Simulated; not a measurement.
# Potassium, beta-Sn type under LDA: ground state and equation of state

What does LDA give for potassium in the beta-Sn type structure? We relax it, solve it on a dense k-mesh, switch on spin-orbit coupling, then scale the cell to 7 volumes from 88 to 112 % of the relaxed one and try a fit of the equation of state. The k-meshes are 8×8×6 for the relaxation; 15×15×7 for the dense run; 9×9×5 for spin-orbit coupling; 10×10×5 for the volumes.

Program: an electronic-structure code. Level of theory: DFT LDA (PW92), plane waves (420 eV) with PAW, scalar-relativistic; the PAW data stem from PBE, with regenerated cores. These are calculated values, not measurements.

### Step 1. Starting point

Symmetry: I4_1/amd, No. 141, tetragonal system. The conventional cell has a = 8.186 Å, b = 8.186 Å, c = 4.470 Å, α = 90.00°, β = 90.00°, γ = 90.00°. K (site symmetry -4m2) is surrounded by 6 K at 4.24 to 4.47 Å.

Coordinates:

```cif
data_structure
_symmetry_space_group_name_H-M 'P 1'
_symmetry_Int_Tables_number 1
_cell_length_a 6.2051
_cell_length_b 6.2051
_cell_length_c 6.2051
_cell_angle_alpha 97.454
_cell_angle_beta 97.454
_cell_angle_gamma 137.779
_cell_volume 149.78
loop_
_atom_site_label
_atom_site_type_symbol
_atom_site_fract_x
_atom_site_fract_y
_atom_site_fract_z
_atom_site_occupancy
K1 K 0.00000 0.00000 0.00000 1
K2 K 0.75000 0.25000 0.50000 1
```

### Step 2. Geometry optimisation

input.yaml

```yaml
crystal:
  lattice:
    - [-4.0932209015, 4.0932209015, 2.2348986122]
    - [4.0932209015, -4.0932209015, 2.2348986122]
    - [4.0932209015, 4.0932209015, -2.2348986122]
  atoms:
    - { symbol: K, position: [0.0, 0.0, 0.0] }
    - { symbol: K, position: [0.75, 0.25, 0.5] }
hamiltonian:
  xc: lda
  pseudopotentials:
    kind: paw
    paw:
      K: "pseudopotentials/K.paw"
basis:
  ecutwfc: 420
  fft_grid_basis: typed
kpoints:
  mp_grid: { grid: [8, 8, 6], shift: [0, 0, 0] }
magnetization:
  spin_polarized: false
scf:
  occupations: { method: fermi_dirac, width: 0.1 }
relax:
  max_steps: 60
  f_tol: 0.01
  cell: {}
```

Output:

```text
Warning: <dir> the record states the generating functional pbe (its physics header spells it `PBE`), which answers neither for hamiltonian.xc's functional nor for the lda family's — results may be inconsistent (PPs are generated against a specific XC)
Warning: crystal.symmetry: narrowed to the stabiliser of the k-point mesh — unitary ops 16 → 4; excluded 12 operations that carry a point of the 8×8×6 mesh (shift [0, 0, 0]) off the mesh (the run samples exactly the mesh kpoints.mp_grid names, as under crystal.symmetry.detect: false, and its converged state has the mesh's symmetry, not the crystal's; ε∞, the Born charges and the force constants of a linear response (`dielectric:` by the response, `phonons.method: dfpt`) are averaged over those of the crystal's operations that the state keeps within a tolerance, where `mesh_tensors`, `unaveraged_element` or `gamma_mean_max_change_ev_ang2` stands beside them; a row that `dielectric.field_direction` solves alone is averaged likewise, with nothing beside; a Γ-centred mesh of equal divisions is mapped onto itself by every operation and keeps the whole group, as does a half-shifted one under kpoints.further_shifts: images)
Warning: RAYON_NUM_THREADS=2 ignored (pool sized by the plan → 2); use --threads N
Engine: dft, aarch64-unknown-linux-gnu
Pseudopotentials: kind: paw
Pseudopotential: K, paw, valence charge 9, recommended cutoff 420 eV (normal), <dir>
Functional definition: SPW92
  exchange = slater_x
  correlation = pw_c
Crystal: 2 atoms, lattice volume = 149.778 Å³
Basis set: ecut = 420 eV, 2931 PW (Γ)
Bands: 13, of which v1, the nominal top of the filled ones, is band 9 counted from 1 (8 counted from 0)
Symmetry: 4 space group operations
k-points: 114 of 384
Non-local potential: K, projectors of the file, l = 0: 3, l = 1: 2, l = 2: 2
PAW form: soft (Blöchl's): semilocal exchange-correlation on the pseudo side does not see the compensation charge
PAW frozen core: K, regenerated for the run's functional, and the local potential with it (the file was generated under x = pbe(κ = 0.804, μ = 0.2195149727645171), c = pbe(β = 0.06672455060314922))
PAW one-centre angular grid: K, 110 points (default); XC on 64 Gauss nodes
Initial density: superposition of atomic densities (neutral atoms: chi_scale 0, normalization atom), corrected by the library's trained network
Initial wavefunctions: pseudopotential atomic-orbital guess
Functional: x = slater, c = lda
SCF iter   1: F=—  HF=-2992.372154 eV  |F-HF|=—  |Δ(HF+E_count)|=         —  Δρ=3.15e-3  dr2=5.11e-3  ethr=1.77e-3  ⟨swp⟩=6.1  Hψ=9696  notcnv=0
preconditioner: auto → Kerker (q_TF=auto, 1.917 Å⁻¹)  [metal: Δε(μ)=0.034 eV  Ē_g=2.577 eV  σ=0.100 eV  W_gap=0.08  n_scr=16 (ndim 8)  ℏωp=4.3 eV  f_vac=0.000  D(μ)=1.57/eV (n_scr^D=4)]
SCF iter   2: F=—  HF=-2992.371696 eV  |F-HF|=—  |Δ(HF+E_count)|=   4.58e-4  Δρ=1.72e-3  dr2=1.78e-3  ethr=2.84e-5  ⟨swp⟩=1.1  Hψ=2422  notcnv=0
SCF iter   3: F=—  HF=-2992.371680 eV  |F-HF|=—  |Δ(HF+E_count)|=   1.64e-5  Δρ=1.76e-4  dr2=8.35e-5  ethr=9.90e-6  ⟨swp⟩=1.4  Hψ=1547  notcnv=0
SCF iter   4: F=—  HF=-2992.371738 eV  |F-HF|=—  |Δ(HF+E_count)|=   5.86e-5  Δρ=5.54e-5  dr2=1.23e-5  ethr=4.64e-7  ⟨swp⟩=1.9  Hψ=1618  notcnv=0
SCF iter   5: F=—  HF=-2992.371740 eV  |F-HF|=—  |Δ(HF+E_count)|=   1.82e-6  Δρ=2.03e-5  dr2=1.14e-6  ethr=6.84e-8  ⟨swp⟩=2.1  Hψ=1821  notcnv=0
SCF iter   6: F=-2992.371740 eV  HF=-2992.371740 eV  |F-HF|=2.96e-8  |Δ(HF+E_count)|=   3.30e-7  Δρ=5.00e-6  dr2=3.67e-8  ethr=5.56e-10  ⟨swp⟩=3.0  Hψ=5747  notcnv=0
SCF 1 converged in 6 iterations: F = -2992.371740 eV  dr2 = 3.67e-8
relax step   1: F+E_penalty+E_count = -2992.37173969 eV  Δ(F+E_penalty+E_count) = +0.000e0 eV  max|allowed force component| = 1.562e-5 eV/Å  Δτ_max = 0.0000 Å  P = -0.360 GPa  Ω = 149.778 Å³  (6 SCF iters, dr2 threshold 1.00e-7 eV, accepted)
Crystal: 2 atoms, lattice volume = 147.826 Å³
Initial density: handed on by an earlier stage of this run
Initial wavefunctions: those handed on with the density
iter 1 solved again at ethr=1.02e-7 eV; its pass at ethr=3.10e-3 eV (dr2=1.84e-5 eV) is discarded
SCF iter   1: F=—  HF=-2992.376022 eV  |F-HF|=—  |Δ(HF+E_count)|=         —  Δρ=6.88e-5  dr2=1.23e-5  ethr=1.02e-7  ⟨swp⟩=3.8  Hψ=12111  notcnv=0
preconditioner: auto → Kerker (q_TF=auto, 1.921 Å⁻¹)  [metal: Δε(μ)=0.034 eV  Ē_g=2.587 eV  σ=0.100 eV  W_gap=0.08  n_scr=16 (ndim 8)  ℏωp=4.3 eV  f_vac=0.000  D(μ)=1.56/eV (n_scr^D=4)]
SCF iter   2: F=—  HF=-2992.376019 eV  |F-HF|=—  |Δ(HF+E_count)|=   2.73e-6  Δρ=4.53e-5  dr2=6.35e-6  ethr=6.85e-8  ⟨swp⟩=1.0  Hψ=1482  notcnv=0
SCF iter   3: F=—  HF=-2992.376017 eV  |F-HF|=—  |Δ(HF+E_count)|=   2.75e-6  Δρ=1.12e-5  dr2=5.09e-7  ethr=3.53e-8  ⟨swp⟩=2.0  Hψ=2221  notcnv=0
SCF iter   4: F=-2992.376017 eV  HF=-2992.376017 eV  |F-HF|=9.24e-9  |Δ(HF+E_count)|=   4.60e-8  Δρ=3.63e-6  dr2=2.91e-8  ethr=1.11e-9  ⟨swp⟩=3.8  Hψ=4186  notcnv=0
SCF 2 converged in 4 iterations: F = -2992.376017 eV  dr2 = 2.91e-8
relax step   2: F+E_penalty+E_count = -2992.37601668 eV  Δ(F+E_penalty+E_count) = -4.277e-3 eV  max|allowed force component| = 8.829e-5 eV/Å  Δτ_max = 0.0002 Å  P = -0.327 GPa  Ω = 147.826 Å³  energy of the carried Pulay correction = +2.064e-5 eV  (4 SCF iters, dr2 threshold 2.00e-7 eV, accepted)
Crystal: 2 atoms, lattice volume = 130.661 Å³
Basis set: ecut = 420 eV, 2509 PW (Γ)
iter 1 solved again at ethr=7.27e-6 eV; its pass at ethr=3.10e-3 eV (dr2=1.31e-3 eV) is discarded
SCF iter   1: F=—  HF=-2992.392563 eV  |F-HF|=—  |Δ(HF+E_count)|=         —  Δρ=7.37e-4  dr2=1.29e-3  ethr=7.27e-6  ⟨swp⟩=1.6  Hψ=12407  notcnv=0
preconditioner: auto → Kerker (q_TF=auto, 1.961 Å⁻¹)  [metal: Δε(μ)=0.018 eV  Ē_g=2.709 eV  σ=0.100 eV  W_gap=0.05  n_scr=16 (ndim 8)  ℏωp=4.6 eV  f_vac=0.000  D(μ)=1.47/eV (n_scr^D=4)]
SCF iter   2: F=—  HF=-2992.392246 eV  |F-HF|=—  |Δ(HF+E_count)|=   3.18e-4  Δρ=4.89e-4  dr2=6.45e-4  ethr=7.17e-6  ⟨swp⟩=1.0  Hψ=1482  notcnv=0
SCF iter   3: F=—  HF=-2992.391953 eV  |F-HF|=—  |Δ(HF+E_count)|=   2.93e-4  Δρ=1.19e-4  dr2=4.73e-5  ethr=3.58e-6  ⟨swp⟩=1.9  Hψ=2155  notcnv=0
SCF iter   4: F=—  HF=-2992.391953 eV  |F-HF|=—  |Δ(HF+E_count)|=   4.15e-7  Δρ=4.25e-5  dr2=3.19e-6  ethr=2.63e-7  ⟨swp⟩=2.0  Hψ=2210  notcnv=0
SCF iter   5: F=-2992.391954 eV  HF=-2992.391954 eV  |F-HF|=1.26e-7  |Δ(HF+E_count)|=   1.25e-6  Δρ=9.11e-6  dr2=1.73e-7  ethr=1.11e-9  ⟨swp⟩=2.9  Hψ=5267  notcnv=0
SCF 3 converged in 5 iterations: F = -2992.391954 eV  dr2 = 1.73e-7
relax step   3: F+E_penalty+E_count = -2992.39195394 eV  Δ(F+E_penalty+E_count) = -1.594e-2 eV  max|allowed force component| = 4.909e-4 eV/Å  Δτ_max = 0.0026 Å  P = +0.085 GPa  Ω = 130.661 Å³  energy of the carried Pulay correction = +2.145e-4 eV  (5 SCF iters, dr2 threshold 2.00e-7 eV, accepted)
[... from here on, the SCF cycles and remarks between the steps are left out ...]
relax step   4: F+E_penalty+E_count = -2992.39278028 eV  Δ(F+E_penalty+E_count) = -8.263e-4 eV  max|allowed force component| = 1.936e-3 eV/Å  Δτ_max = 0.0067 Å  P = +0.044 GPa  Ω = 132.021 Å³  energy of the carried Pulay correction = +1.983e-4 eV  (5 SCF iters, dr2 threshold 3.69e-8 eV, accepted)
relax step   5: F+E_penalty+E_count = -2992.39376677 eV  Δ(F+E_penalty+E_count) = -9.865e-4 eV  max|allowed force component| = 1.630e-3 eV/Å  Δτ_max = 0.0032 Å  P = -0.024 GPa  Ω = 134.422 Å³  energy of the carried Pulay correction = +1.699e-4 eV  (5 SCF iters, dr2 threshold 2.40e-8 eV, accepted)
relax step   6: F+E_penalty+E_count = -2992.39525933 eV  Δ(F+E_penalty+E_count) = -1.493e-3 eV  max|allowed force component| = 1.441e-3 eV/Å  Δτ_max = 0.0191 Å  P = -0.085 GPa  Ω = 136.788 Å³  energy of the carried Pulay correction = +1.425e-4 eV  (5 SCF iters, dr2 threshold 4.83e-8 eV, accepted)
relax step   7: F+E_penalty+E_count = -2992.40015672 eV  Δ(F+E_penalty+E_count) = -4.897e-3 eV  max|allowed force component| = 2.814e-6 eV/Å  Δτ_max = 0.0191 Å  P = -0.129 GPa  Ω = 138.316 Å³  energy of the carried Pulay correction = +1.249e-4 eV  (5 SCF iters, dr2 threshold 1.97e-7 eV, accepted)
relax step   8: F+E_penalty+E_count = -2992.40790192 eV  Δ(F+E_penalty+E_count) = -7.745e-3 eV  max|allowed force component| = 8.693e-5 eV/Å  Δτ_max = 0.0232 Å  P = -0.162 GPa  Ω = 138.954 Å³  energy of the carried Pulay correction = +1.176e-4 eV  (5 SCF iters, dr2 threshold 2.00e-7 eV, accepted)
relax step   9: F+E_penalty+E_count = -2992.41943220 eV  Δ(F+E_penalty+E_count) = -1.153e-2 eV  max|allowed force component| = 1.011e-5 eV/Å  Δτ_max = 0.0240 Å  P = -0.194 GPa  Ω = 138.713 Å³  energy of the carried Pulay correction = +1.202e-4 eV  (5 SCF iters, dr2 threshold 2.00e-7 eV, accepted)
relax step  10: F+E_penalty+E_count = -2992.43281482 eV  Δ(F+E_penalty+E_count) = -1.338e-2 eV  max|allowed force component| = 3.839e-4 eV/Å  Δτ_max = 0.0254 Å  P = -0.241 GPa  Ω = 137.656 Å³  energy of the carried Pulay correction = +1.322e-4 eV  (5 SCF iters, dr2 threshold 2.00e-7 eV, accepted)
relax step  11: F+E_penalty+E_count = -2992.45983692 eV  Δ(F+E_penalty+E_count) = -2.702e-2 eV  max|allowed force component| = 7.290e-4 eV/Å  Δτ_max = 0.0320 Å  P = -0.174 GPa  Ω = 131.899 Å³  energy of the carried Pulay correction = +1.991e-4 eV  (5 SCF iters, dr2 threshold 2.00e-7 eV, accepted)
relax step  12: F+E_penalty+E_count = -2992.48186893 eV  Δ(F+E_penalty+E_count) = -2.203e-2 eV  max|allowed force component| = 4.063e-3 eV/Å  Δτ_max = 0.0223 Å  P = -0.010 GPa  Ω = 125.561 Å³  energy of the carried Pulay correction = +2.762e-4 eV  (5 SCF iters, dr2 threshold 2.00e-7 eV, accepted)
relax step  13: F+E_penalty+E_count = -2992.49709509 eV  Δ(F+E_penalty+E_count) = -1.523e-2 eV  max|allowed force component| = 5.064e-3 eV/Å  Δτ_max = 0.0364 Å  P = +0.045 GPa  Ω = 124.161 Å³  energy of the carried Pulay correction = +2.938e-4 eV  (5 SCF iters, dr2 threshold 2.00e-7 eV, accepted)
relax step  14: F+E_penalty+E_count = -2992.49776874 eV  Δ(F+E_penalty+E_count) = -6.736e-4 eV  max|allowed force component| = 3.448e-3 eV/Å  Δτ_max = 0.0231 Å  P = +0.081 GPa  Ω = 124.679 Å³  energy of the carried Pulay correction = +2.874e-4 eV  (5 SCF iters, dr2 threshold 6.02e-8 eV, accepted)
relax step  15: F+E_penalty+E_count = -2992.49792568 eV  Δ(F+E_penalty+E_count) = -1.569e-4 eV  max|allowed force component| = 8.291e-4 eV/Å  Δτ_max = 0.0251 Å  P = -0.053 GPa  Ω = 126.200 Å³  energy of the carried Pulay correction = +2.685e-4 eV  (5 SCF iters, dr2 threshold 1.47e-7 eV, accepted)
relax step  16: F+E_penalty+E_count = -2992.49935640 eV  Δ(F+E_penalty+E_count) = -1.431e-3 eV  max|allowed force component| = 2.029e-3 eV/Å  Δτ_max = 0.0170 Å  P = -0.006 GPa  Ω = 125.740 Å³  energy of the carried Pulay correction = +2.742e-4 eV  (4 SCF iters, dr2 threshold 5.92e-8 eV, accepted)
relax step  17: F+E_penalty+E_count = -2992.49949013 eV  Δ(F+E_penalty+E_count) = -1.337e-4 eV  max|allowed force component| = 8.746e-4 eV/Å  Δτ_max = 0.0152 Å  P = -0.002 GPa  Ω = 125.756 Å³  energy of the carried Pulay correction = +2.740e-4 eV  (7 SCF iters, accepted)
relax step  18: F+E_penalty+E_count = -2992.51191417 eV  Δ(F+E_penalty+E_count) = -1.242e-2 eV  max|allowed force component| = 8.769e-4 eV/Å  Δτ_max = 0.0000 Å  P = +0.129 GPa  Ω = 125.756 Å³  stress off target by 3.68e-1 GPa  SCF on the basis re-selected at this cell (its energy is not comparable with the rows above)  (7 SCF iters)
relax step  19: F+E_penalty+E_count = -2992.51829334 eV  Δ(F+E_penalty+E_count) = -6.379e-3 eV  max|allowed force component| = 1.940e-4 eV/Å  Δτ_max = 0.0520 Å  P = +0.083 GPa  Ω = 126.850 Å³  energy of the carried Pulay correction = -1.311e-5 eV  (5 SCF iters, dr2 threshold 2.00e-7 eV, accepted)
relax step  20: F+E_penalty+E_count = -2992.52273346 eV  Δ(F+E_penalty+E_count) = -4.440e-3 eV  max|allowed force component| = 9.928e-4 eV/Å  Δτ_max = 0.0640 Å  P = +0.029 GPa  Ω = 128.216 Å³  energy of the carried Pulay correction = -2.940e-5 eV  (5 SCF iters, dr2 threshold 1.25e-7 eV, accepted)
relax step  21: F+E_penalty+E_count = -2992.52394332 eV  Δ(F+E_penalty+E_count) = -1.210e-3 eV  max|allowed force component| = 2.835e-4 eV/Å  Δτ_max = 0.0501 Å  P = -0.007 GPa  Ω = 129.136 Å³  energy of the carried Pulay correction = -4.032e-5 eV  (5 SCF iters, dr2 threshold 2.85e-8 eV, accepted)
relax step  22: F+E_penalty+E_count = -2992.52422720 eV  Δ(F+E_penalty+E_count) = -2.839e-4 eV  max|allowed force component| = 1.111e-4 eV/Å  Δτ_max = 0.0141 Å  P = -0.016 GPa  Ω = 129.353 Å³  energy of the carried Pulay correction = -4.290e-5 eV  (4 SCF iters, dr2 threshold 2.16e-8 eV, accepted)
relax step  23: F+E_penalty+E_count = -2992.52475490 eV  Δ(F+E_penalty+E_count) = -5.277e-4 eV  max|allowed force component| = 2.386e-4 eV/Å  Δτ_max = 0.0213 Å  P = -0.024 GPa  Ω = 129.518 Å³  energy of the carried Pulay correction = -4.487e-5 eV  (5 SCF iters, dr2 threshold 2.39e-8 eV, accepted)
relax step  24: F+E_penalty+E_count = -2992.52505230 eV  Δ(F+E_penalty+E_count) = -2.974e-4 eV  max|allowed force component| = 7.497e-4 eV/Å  Δτ_max = 0.0049 Å  P = -0.017 GPa  Ω = 129.316 Å³  energy of the carried Pulay correction = -4.250e-5 eV  (4 SCF iters, dr2 threshold 1.53e-8 eV, accepted)
relax step  25: F+E_penalty+E_count = -2992.52515205 eV  Δ(F+E_penalty+E_count) = -9.975e-5 eV  max|allowed force component| = 9.104e-4 eV/Å  Δτ_max = 0.0015 Å  P = -0.005 GPa  Ω = 128.999 Å³  energy of the carried Pulay correction = -3.871e-5 eV  (7 SCF iters, accepted)
iter 1 solved again at ethr=1.61e-8 eV; its pass at ethr=3.10e-3 eV (dr2=2.90e-6 eV) is discarded
SCF iter   1: F=—  HF=-2992.525809 eV  |F-HF|=—  |Δ(HF+E_count)|=         —  Δρ=1.08e-4  dr2=2.14e-6  ethr=1.61e-8  ⟨swp⟩=3.3  Hψ=14755  notcnv=0
SCF iter   2: F=—  HF=-2992.525809 eV  |F-HF|=—  |Δ(HF+E_count)|=   2.67e-8  Δρ=5.44e-5  dr2=5.08e-7  ethr=1.19e-8  ⟨swp⟩=1.0  Hψ=1482  notcnv=0
SCF iter   3: F=—  HF=-2992.525809 eV  |F-HF|=—  |Δ(HF+E_count)|=   1.69e-7  Δρ=2.74e-6  dr2=1.56e-9  ethr=2.82e-9  ⟨swp⟩=1.5  Hψ=1690  notcnv=0
SCF iter   4: F=—  HF=-2992.525809 eV  |F-HF|=—  |Δ(HF+E_count)|=  3.64e-12  Δρ=3.68e-7  dr2=1.09e-10  ethr=8.66e-12  ⟨swp⟩=2.2  Hψ=2439  notcnv=0
SCF iter   5: F=-2992.525809 eV  HF=-2992.525809 eV  |F-HF|=9.09e-13  |Δ(HF+E_count)|=  1.41e-11  Δρ=7.57e-8  dr2=1.57e-11  ethr=1.00e-12  ⟨swp⟩=5.2  Hψ=5614  notcnv=0
SCF 26 converged in 5 iterations: F = -2992.525809 eV  dr2 = 1.57e-11
relax step  26: F+E_penalty+E_count = -2992.52580922 eV  Δ(F+E_penalty+E_count) = -6.572e-4 eV  max|allowed force component| = 9.174e-4 eV/Å  Δτ_max = 0.0000 Å  P = +0.004 GPa  Ω = 128.999 Å³  stress off target by 1.86e-2 GPa  SCF on the basis re-selected at this cell (its energy is not comparable with the rows above)  (5 SCF iters)
basis re-selected at this cell: Δ(F+E_penalty+E_count) = -6.572e-4 eV, ΔP = +0.010 GPa vs the last step (what re-selecting the basis moved, of the pressure what is left beyond the Pulay correction that the steps carried, after the strain that the cell walked since its last selection, with what the two solves' SCF thresholds leave and, on support functions, any second-order correction that the steps lacked; it is no measure of the basis error at this ecutwfc). The dense FFT grid was sized anew with the basis: this SCF ran on 32×32×60 points, the steps before it on 32×32×54, so part of this shift can come from that change (see relax.cell in the input reference). This SCF's stress stands 1.86e-2 GPa from its target on what of the cell is left free (relax.cell.stress_tol is 5.00e-2 GPa) and its largest allowed force component is 9.17e-4 eV/Å (relax.f_tol is 1.00e-2 eV/Å): within both
SCF converged after 5 iterations
Free energy (F): -2992.525809 eV
Harris-Foulkes:  -2992.525809 eV  (|F-HF|=9.09e-13)
Internal energy: -2992.475865 eV  (E = F + TS)
E sigma→0 (E₀):  -2992.500837 eV
Entropy (-TS):   -0.049944 eV (-24.972 meV/atom)
Fermi energy:    2.105845 eV
--- Per-component energies (eV) ---
  E_band       = -276.200464
  E_kinetic    = 503.866643
  E_local      = -1452.797330  (includes V_loc(G=0)·N_el)
  E_nonlocal   = 31.586098
  E_hartree    = 512.705753
  E_xc         = -262.901495
  E_vxc        = -323.071486  (∫ρ·V_xc dr)
  E_paw        = -1485.483812  (= ΣΔE_a)
  E_vpaw       = -61.195955  (= ΣTr[D̂ρ^β])
  E_aug_tail   = -0.000006  (compensation charges beyond the density's cutoff)
  E_ewald      = -839.966717
  E_core_change = 0.515000  (= ΣΔE_core)
  E_smearing   = -0.049944  (= −TS)
  E_closure    = -0.000000  (closes the sum)
  Σ components = -2992.525809   (vs F -2992.525809, Δ=0.00e0)
--- Forces (eV/Å), atoms counted from 1 ---
  atom   1  K      0.00091739    -0.00091739    -0.00000000
  atom   2  K     -0.00091739     0.00091739     0.00000000
  max |Σ_I F_I| component: 1.08e-19 eV/Å
--- Stress (GPa, compression-positive) ---
        0.002321       0.011231      -0.005038
        0.011231       0.002321      -0.005038
       -0.005038      -0.005038       0.008556
  P = ⅓ Tr σ = 0.0044 GPa (0.044 kbar)
--- Relaxed structure (24 steps of the walk, 24 accepted, 2 SCFs on fresh bases) ---
  F+E_penalty+E_count = -2992.52580922 eV   max|allowed force component| = 9.174e-4 eV/Å   (the final SCF, on the basis selected at the relaxed cell)
  cell:  # Å, volume = 128.9986 Å³
    - [-3.04534681747754, 2.525633769357155, 2.212467469041984]
    - [2.525633769357155, -3.04534681747754, 2.212467469041984]
    - [5.604599398207297, 5.604599398207297, -3.1643228685379614]
  atoms:
    - { symbol: K, position: [-0.037841920672871156, 0.037841920672871156, 0.0] }
    - { symbol: K, position: [0.7878419206728708, 0.21215807932712893, 0.49999999999999967] }
```

Run time: 1.9 min. Hardware: 2 threads of Arm Neoverse V1, shared host; peak memory 0.51 GiB.

Step by step:

```tsv
step	energy change (meV/atom)	largest force (eV/Å)	pressure (GPa)	volume (Å³/atom)
1	0.00	0.0000	-0.36	74.889
2	-2.14	0.0001	-0.33	73.913
3	-10.11	0.0005	0.08	65.330
4	-10.52	0.0019	0.04	66.010
5	-11.01	0.0016	-0.02	67.211
6	-11.76	0.0014	-0.09	68.394
7	-14.21	0.0000	-0.13	69.158
8	-18.08	0.0001	-0.16	69.477
9	-23.85	0.0000	-0.19	69.357
10	-30.54	0.0004	-0.24	68.828
11	-44.05	0.0007	-0.17	65.949
12	-55.06	0.0041	-0.01	62.780
13	-62.68	0.0051	0.05	62.081
14	-63.01	0.0034	0.08	62.339
15	-63.09	0.0008	-0.05	63.100
16	-63.81	0.0020	-0.01	62.870
17	-63.88	0.0009	0.00	62.878
18	-70.09	0.0009	0.13	62.878
19	-73.28	0.0002	0.08	63.425
20	-75.50	0.0010	0.03	64.108
21	-76.10	0.0003	-0.01	64.568
22	-76.24	0.0001	-0.02	64.677
23	-76.51	0.0002	-0.02	64.759
24	-76.66	0.0007	-0.02	64.658
25	-76.71	0.0009	-0.01	64.499
26	-77.03	0.0009	0.00	64.499
```

Steps that repeat a cell are solved on a basis chosen anew, so their changes of energy are no gain of the relaxation.

Changes in the cell that was computed:

|  | before | after | change |
| --- | --- | --- | --- |
| a (Å) | 6.205 | 4.533 | -26.9 % |
| b (Å) | 6.205 | 4.533 | -26.9 % |
| c (Å) | 6.205 | 8.534 | +37.5 % |
| α (°) | 97.45 | 104.85 | +7.6 % |
| β (°) | 97.45 | 104.85 | +7.6 % |
| γ (°) | 137.78 | 120.69 | -12.4 % |
| volume (Å³/atom) | 74.889 | 64.499 | -13.9 % |
| shortest distance (Å) | 4.243 | 4.462 | +5.2 % |
| space group (spins left aside) | I4_1/amd | C2/c | changed |

[end of part 1 of 2]
